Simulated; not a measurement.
# CH6ClNSi: the cost of one run

Computed with an electronic-structure code through its Python package. Level of theory: CAM-B3LYP/aug-cc-pVDZ.

## (1) The structure

Bond lengths: N1–Si2 1.642 Å, Si2–C3 1.820 Å, C3–Cl4 1.826 Å, N1–H5 1.033 Å, N1–H6 1.076 Å, Si2–H7 1.478 Å, Si2–H8 1.450 Å, C3–H9 1.132 Å, C3–H10 1.135 Å. Angles (14 of 15 angles, heavy atoms first): N1–Si2–C3 113.1°, Si2–C3–Cl4 113.0°, N1–Si2–H7 106.2°, N1–Si2–H8 107.8°, C3–Si2–H7 110.6°, C3–Si2–H8 108.8°, Si2–N1–H5 113.6°, Si2–N1–H6 112.5°, Si2–C3–H9 114.0°, Si2–C3–H10 112.4°, Cl4–C3–H9 107.7°, Cl4–C3–H10 105.1°, H7–Si2–H8 110.3°, H5–N1–H6 103.0°.

The script holds or builds the structure itself.

## (2) The script

bde_ch6clnsi.py reads:

```python
import dft


def energy_of(molecule, charge=0, unpaired=0):
    calc = (
        molecule.calculation()
        .basis(gaussian="aug-cc-pVDZ")
        .functional("cam_b3lyp")
    )
    if charge:
        calc = calc.charge(charge)
    if unpaired:
        calc = calc.spin("collinear", total=unpaired)
    report = calc.run(threads=1, backend="cpu").report
    if report["published_state_doubts"]:
        print("  doubts:", report["published_state_doubts"])
    return report["free_energy_ev"]

def without(molecule, index):
    rest = dft.Crystal.molecule()
    for i, site in enumerate(molecule.cartesian_sites):
        if i != index:
            rest = rest.atom(site.symbol, site.position_ang)
    return rest


def main() -> None:
    geometry_ang = [
        ("N", (-1.4414, 0.1875, -0.8089)),
        ("Si", (-0.4314, -0.6612, 0.1682)),
        ("C", (1.1143, 0.2252, 0.5393)),
        ("Cl", (2.0179, 0.7445, -0.9596)),
        ("H", (-1.0285, 0.4254, -1.7251)),
        ("H", (-1.6951, 1.1504, -0.401)),
        ("H", (-0.1469, -1.9304, -0.5336)),
        ("H", (-1.132, -0.92, 1.4106)),
        ("H", (0.976, 1.1407, 1.1913)),
        ("H", (1.8503, -0.4132, 1.1216)),
    ]
    ch6clnsi = dft.Crystal.molecule()
    for symbol, xyz in geometry_ang:
        ch6clnsi = ch6clnsi.atom(symbol, xyz)

    whole = energy_of(ch6clnsi, 0)
    hydrogen = energy_of(dft.Crystal.molecule().atom("H", (0, 0, 0)), 0, 1)
    print(f"E(molecule) = {whole:.5f} eV, E(H) = {hydrogen:.5f} eV")
    for index in [5, 7, 9]:
        radical = energy_of(without(ch6clnsi, index), 0, 1)
        print(f"H{index}: homolysis {96.485332 * (radical + hydrogen - whole):.1f} kJ/mol")


if __name__ == "__main__":
    main()
```

## (3) The calls as engine input

The package turns the script's settings into the engine's input (first run):

```yaml
crystal:
  periodic: [false, false, false]
  atoms:
    - { symbol: "N", position_ang: [-1.4414, 0.1875, -0.8089] }
    - { symbol: Si, position_ang: [-0.4314, -0.6612, 0.1682] }
    - { symbol: C, position_ang: [1.1143, 0.2252, 0.5393] }
    - { symbol: Cl, position_ang: [2.0179, 0.7445, -0.9596] }
    - { symbol: H, position_ang: [-1.0285, 0.4254, -1.7251] }
    - { symbol: H, position_ang: [-1.6951, 1.1504, -0.401] }
    - { symbol: H, position_ang: [-0.1469, -1.9304, -0.5336] }
    - { symbol: H, position_ang: [-1.132, -0.92, 1.4106] }
    - { symbol: H, position_ang: [0.976, 1.1407, 1.1913] }
    - { symbol: H, position_ang: [1.8503, -0.4132, 1.1216] }
basis:
  gaussian:
    orbitals: aug-cc-pVDZ
hamiltonian:
  xc: cam_b3lyp
```

## (4) The run

Launch:

```bash
$ python bde_ch6clnsi.py
```

Q: Estimate wall time and peak memory on 1 thread of Arm Neoverse V2, shared host.

About 80 s, with a peak of 0.89 GiB.
